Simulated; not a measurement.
**BeTeS: a trial structure relaxed**

Aim: relax a trial structure of BeTeS and see where it ends.

Program: an electronic-structure code. Level of theory: DFT PBE, scalar-relativistic, plane waves, PAW. These are calculated values, not measurements.

2 further runs of the same task are left out: 1 that didn't finish, 1 set aside as unsound or not needed.

**1. The starting structure**

Symmetry: P4/nmm, No. 129, tetragonal system. The conventional cell has a = 3.724 Å, b = 3.724 Å, c = 8.312 Å, α = 90.00°, β = 90.00°, γ = 90.00°. Be (site symmetry 4mm) has 5 S at 2.81 to 2.97 Å and 4 Te at 2.87 Å as nearest neighbours. Te (site symmetry -4m2) is surrounded by 4 Te at 2.63 Å and 4 Be at 2.87 Å. S (site symmetry 4mm) is surrounded by 5 Be at 2.81 to 2.97 Å.

Structure file:

```
Be Te S
1.0
     3.72441    0.00000    0.00000
     0.00000    3.72441    0.00000
     0.00000    0.00000    8.31210
Be Te S
2 2 2
Direct
  0.00000 0.50000 0.26300
  0.50000 0.00000 0.73700
  0.00000 0.00000 0.00000
  0.50000 0.50000 0.00000
  0.00000 0.50000 0.62000
  0.50000 0.00000 0.38000
```

The cell is invented: species swapped into a database cell of ZrGeSe (P4/nmm, No. 129), with Be on the Zr sites, Te on the Ge sites and S on the Se sites. Its size is a rough estimate.

**2. The guess as it stands, on a coarse mesh**

The input, input.yaml:

```yaml
crystal:
  lattice:
    - [3.72441477, 0.0, 0.0]
    - [0.0, 3.72441477, 0.0]
    - [0.0, 0.0, 8.31209754]
  atoms:
    - { symbol: Be, position: [0.0, 0.5, 0.26300001] }
    - { symbol: Be, position: [0.5, 0.0, 0.73699999] }
    - { symbol: Te, position: [0.0, 0.0, 0.0] }
    - { symbol: Te, position: [0.5, 0.5, 0.0] }
    - { symbol: S, position: [0.0, 0.5, 0.62] }
    - { symbol: S, position: [0.5, 0.0, 0.38] }
basis:
  ecutwfc: 420
kpoints:
  mp_grid: { grid: [6, 6, 2] }
hamiltonian:
  xc: pbe
scf:
  occupations: { method: gaussian, width: 0.1 }
  lower_state_search: "off"
output:
  forces: true
  stress: true
  eigenvalues: true
```

Command:

```console
$ dft run input.yaml --threads 1 --pin off --max-ram 2560MiB --backend cpu --events-out ev --progress --plain --runs-dir out
```

The program printed (excerpt; [...] marks lines left out):

```text
[...]
SCF converged after 8 iterations
Free energy (F): -15942.570880 eV
[...]
E sigma→0 (E₀):  -15942.553877 eV
Entropy (-TS):   -0.034007 eV (-5.668 meV/atom)
Fermi energy:    8.843617 eV
[...]
--- Forces (eV/Å), atoms counted from 1 ---
  atom   1  Be     0.00000000     0.00000000     2.33714423
  atom   2  Be     0.00000000     0.00000000    -2.33714423
  atom   3  Te    -0.00000000     0.00000000     0.00000000
  atom   4  Te    -0.00000000     0.00000000    -0.00000000
  atom   5  S     -0.00000000     0.00000000     1.00689191
  atom   6  S     -0.00000000     0.00000000    -1.00689191
[...]
--- Stress (GPa, compression-positive) ---
       17.055828       0.000000       0.000000
        0.000000      17.055828       0.000000
        0.000000       0.000000      -2.616237
  P = ⅓ Tr σ = 10.4985 GPa (104.985 kbar)
--- Band table (eV; the first three rows and the last of 20) ---
[...]
```

It took 4.8 s on 1 thread of Arm Neoverse V1, shared host; peak memory 0.37 GiB.

Read-out: pressure 10.5 GPa, largest force 2.34 eV/Å, gap on this mesh none (metal). A cheap, loose relaxation comes first.

[end of part 1 of 3]
